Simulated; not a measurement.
Runs of the program on Zr3MoC. The structure is cubic, space group Pm-3m (No. 221). The conventional cell has a = 4.943 Å, b = 4.943 Å, c = 4.943 Å, α = 90.00°, β = 90.00°, γ = 90.00°. Around Zr (site symmetry 4/mmm) lie 2 Mo at 2.47 Å. Mo (site symmetry m-3m) is surrounded by 6 Zr at 2.47 Å. C (site symmetry m-3m) is surrounded by 12 Zr at 3.49 Å. The cell was built by a generator and needn't be a form met in nature.

```tsv
level	cell	target pressure (GPa)	gap on the mesh (eV)	pressure (GPa)	relaxed volume (Å³/atom)
BLYP	relaxed	-	none	0.0	(a)
PBE	relaxed	-	none	0.0	24.39
PBE	relaxed to 20 GPa	20	none	20.0	-
PBE	relaxed to 10 GPa	10	none	10.0	-
PBE	relaxed to 5 GPa	5	none	5.0	-
PBE	relaxed to 2 GPa	2	none	2.0	-
```

Alike in all rows: task relaxation of cell and atoms; potentials or basis built-in PAW; no spin polarisation; k mesh 5 × 5 × 5; cutoff (eV) 420; smearing fermi-dirac 0.05 eV.

Task: Fill in the values left out.

Result: (a) 25.54.

Caveats: the plane-wave basis is chosen anew once the cell has moved, so the energies of steps on either side of that aren't comparable; the PAW data sets come from PBE, with cores solved anew for the run's functional, which leaves a small shift of forces and pressure (some runs); the volume moved by over 15 % (some runs).

A k mesh can miss the band edges, and the runs leave out spin-orbit coupling on Mo, Zr.

A gap of «none» marks a metal or a gap under the smearing width.

Wall-clock times with 5 atoms in the input: PBE cell relaxation (5 runs), 10 to 14 s each; BLYP cell relaxation, 11 s. They ran on 2 threads of Arm Neoverse V1. Launch command: `dft run input.yaml --threads 2 --pin off --max-ram 5632MiB --backend cpu --events-out ev --progress --plain --runs-dir out`. The times give a sense of scale, and aren't a controlled comparison. The hosts were shared, and the program was a development build.
